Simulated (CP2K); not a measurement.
# TeF2 (SMILES F[Te]F) at GFN1-xTB

What is the energy difference between two shapes of TeF2 at GFN1-xTB? 

The results are computed with CP2K 2026.2.

### Step 1. The system as given

TeF2 has 3 atoms, charge 0, and is taken as a singlet. SMILES: `F[Te]F`. The shape comes from GFN2-xTB, which is rough for such elements, and wasn't checked as a minimum.

Bond lengths: Te1–F2 1.957 Å, Te1–F3 1.957 Å. Angles: F2–Te1–F3 90.3°.

### Step 2. Energy and gradient at GFN1-xTB

File run.inp:

```
&FORCE_EVAL
  METHOD QUICKSTEP
  &DFT
    &QS
      METHOD XTB
      EPS_DEFAULT 1.0E-10
      &XTB
        GFN_TYPE 1
        CHECK_ATOMIC_CHARGES F
      &END XTB
    &END QS
    &POISSON
      PERIODIC NONE
      POISSON_SOLVER ANALYTIC
    &END POISSON
    &SCF
      SCF_GUESS ATOMIC
      EPS_SCF 1.0E-06
      MAX_SCF 150
      ADDED_MOS 2
      &DIAGONALIZATION
        ALGORITHM STANDARD
      &END DIAGONALIZATION
      &MIXING
        METHOD BROYDEN_MIXING
        ALPHA 0.4
        NBUFFER 8
      &END MIXING
    &END SCF
    &PRINT
      &MOMENTS
        PERIODIC F
        REFERENCE COM
        MAX_MOMENT 1
      &END MOMENTS
      &MO ON
        ENERGIES T
        OCCUPATION_NUMBERS T
        NDIGITS 6
        &EACH
          QS_SCF 0
        &END EACH
        ADD_LAST NUMERIC
      &END MO
      &HIRSHFELD OFF
      &END HIRSHFELD
    &END PRINT
  &END DFT
  &SUBSYS
    &CELL
      ABC 12.8 10 11.4
      PERIODIC NONE
    &END CELL
    &COORD
      Te     6.407410     4.987890     5.006145
      F      7.787890     4.978460     6.393855
      F      5.012110     5.021540     6.378185
    &END COORD
  &END SUBSYS
  &PRINT
    &FORCES ON
    &END FORCES
  &END PRINT
&END FORCE_EVAL

&GLOBAL
  PROJECT_NAME run
  RUN_TYPE ENERGY_FORCE
  PRINT_LEVEL MEDIUM
&END GLOBAL
```

On the command line:

```bash
$ OMP_NUM_THREADS=1 cp2k.psmp run.inp > run.out
```

What it wrote:

```text
CP2K| version string:                                       CP2K version 2026.2
[...]
 GLOBAL| Method name                                                        CP2K
[...]
 GLOBAL| Run type                                                   ENERGY_FORCE
[...]
                             - Atoms:                                          3
[...]
                             - Spherical basis functions:                     17
[...]
 Number of electrons:                                                         20
[...]
     1 NoMix/Diag. 0.40E+00    0.0     1.78251193       -13.7317575606 -1.37E+01
[...]
    17 Broy./Diag. 0.40E+00    0.0     0.00000015       -14.0320373954 -5.28E-07
  *** SCF run converged in    17 steps ***
[...]
 TB_DIPOLE| Moment [Debye]          0.01592539      -0.02683283      -3.05835313
 TB_DIPOLE| Derivative [a.u.]       0.00000000       0.00000000       0.00000000
[...]
 ENERGY| Total FORCE_EVAL ( QS ) energy [hartree]            -14.032037434172889
 FORCES| Atomic forces [hartree/bohr]
 FORCES|   Atom     x               y               z               |f|
 FORCES|      1 -1.31159155E-05  1.20541622E-04  1.38437409E-02   1.38442719E-02
 FORCES|      2 -3.35822333E-03 -8.31409317E-06 -6.97130071E-03   7.73800792E-03
 FORCES|      3  3.37133924E-03 -1.12227529E-04 -6.87244015E-03   7.65564869E-03
 FORCES| Sum    -1.77809156E-17 -1.21972744E-19 -5.98479599E-17
 FORCES| Total atomic force                                       6.24335979E-17
[...]
```

It took 0.36 s on 1 thread of Arm Neoverse V1, shared host.

### Step 3. The distorted shape

File qs.inp:

```
&GLOBAL
  PROJECT qs
  RUN_TYPE ENERGY_FORCE
  PRINT_LEVEL MEDIUM
&END GLOBAL

&FORCE_EVAL
  METHOD Quickstep
  &DFT
    # Quickstep
    &QS
      METHOD XTB
      EPS_DEFAULT 1.0E-10
      &XTB
        GFN_TYPE 1
        CHECK_ATOMIC_CHARGES F
      &END XTB
    &END QS
    &POISSON
      PERIODIC NONE
      POISSON_SOLVER ANALYTIC
    &END POISSON
    # self-consistent field
    &SCF
      SCF_GUESS ATOMIC
      EPS_SCF 1.0E-06
      MAX_SCF 150
      ADDED_MOS 2
      &DIAGONALIZATION
        ALGORITHM STANDARD
      &END DIAGONALIZATION
      &MIXING
        METHOD BROYDEN_MIXING
        ALPHA 0.4
        NBUFFER 8
      &END MIXING
    &END SCF
    # extra output
    &PRINT
      &MOMENTS
        PERIODIC F
        REFERENCE COM
        MAX_MOMENT 1
      &END MOMENTS
      &MO ON
        ENERGIES T
        OCCUPATION_NUMBERS T
        NDIGITS 6
        &EACH
          QS_SCF 0
        &END EACH
        ADD_LAST NUMERIC
      &END MO
      &HIRSHFELD OFF
      &END HIRSHFELD
    &END PRINT
  &END DFT
  # atoms, cell and kinds
  &SUBSYS
    # box in angstrom
    &CELL
      ABC 12.7 10.1 11.3
      PERIODIC NONE
    &END CELL
    &COORD
      Te     6.323843     4.991413     5.012957
      F      7.715467     5.102008     6.209544
      F      4.984533     5.108587     6.287043
    &END COORD
  &END SUBSYS
  &PRINT
    &FORCES ON
    &END FORCES
  &END PRINT
&END FORCE_EVAL
```

On the command line:

```bash
$ OMP_NUM_THREADS=1 cp2k.psmp qs.inp > qs.out
```

What it wrote:

```text
CP2K| version string:                                       CP2K version 2026.2
[...]
 GLOBAL| Method name                                                        CP2K
[...]
 GLOBAL| Run type                                                   ENERGY_FORCE
[...]
                             - Atoms:                                          3
[...]
                             - Spherical basis functions:                     17
[...]
 Number of electrons:                                                         20
[...]
     1 NoMix/Diag. 0.40E+00    0.0     1.54294959       -13.7927550151 -1.38E+01
[...]
    19 Broy./Diag. 0.40E+00    0.0     0.00000072       -14.0257213771 -2.31E-05
  *** SCF run converged in    19 steps ***
[...]
 TB_DIPOLE| Moment [Debye]         -0.02748431      -0.24021516      -2.60574206
 TB_DIPOLE| Derivative [a.u.]       0.00000000       0.00000000       0.00000000
[...]
 ENERGY| Total FORCE_EVAL ( QS ) energy [hartree]            -14.025721122187749
 FORCES| Atomic forces [hartree/bohr]
 FORCES|   Atom     x               y               z               |f|
 FORCES|      1 -6.59306710E-03 -5.34465829E-03 -5.79629323E-02   5.85810160E-02
 FORCES|      2  3.37042798E-02  2.82282552E-03  3.05457491E-02   4.55740015E-02
 FORCES|      3 -2.71112127E-02  2.52183277E-03  2.74171832E-02   3.86403860E-02
 FORCES| Sum    -3.12250226E-17  0.00000000E+00  4.85722573E-17
 FORCES| Total atomic force                                       5.77431054E-17
[...]
```

Run time: 0.36 s. Hardware: 1 thread of Arm Neoverse V1, shared host.

### Step 4. Results

At GFN1-xTB:

| quantity | value |
| --- | --- |
| first shape: total energy | -14.03204 Eh |
| first shape: dipole moment (from atomic charges alone) | 3.06 D |
| first shape: HOMO energy | -12.29 eV |
| first shape: LUMO energy | -9.99 eV |
| first shape: HOMO–LUMO gap | 2.29 eV |
| first shape: dispersion energy | -1.16 kJ/mol |
| first shape: largest force on an atom | 0.712 eV/Å |
| distorted shape: total energy | -14.02572 Eh |
| distorted shape: dipole moment (from atomic charges alone) | 2.62 D |
| distorted shape: HOMO energy | -11.83 eV |
| distorted shape: LUMO energy | -8.95 eV |
| distorted shape: HOMO–LUMO gap | 2.88 eV |
| distorted shape: dispersion energy | -1.16 kJ/mol |
| distorted shape: largest force on an atom | 3.012 eV/Å |
| energy change with the atoms displaced | 0.172 eV |

In words: With the atoms displaced the energy rises by 0.17 eV (4.0 kcal/mol). The first shape isn't relaxed at this level, so the change isn't measured from a minimum. The largest force (first shape) is 0.71 eV/Å: the shape isn't a stationary point for this species at this level. The dipole (first shape) comes from point charges on the atoms alone, without atomic dipoles, so it is partial. The dipole (distorted shape) comes from point charges on the atoms alone, without atomic dipoles, so it is partial.
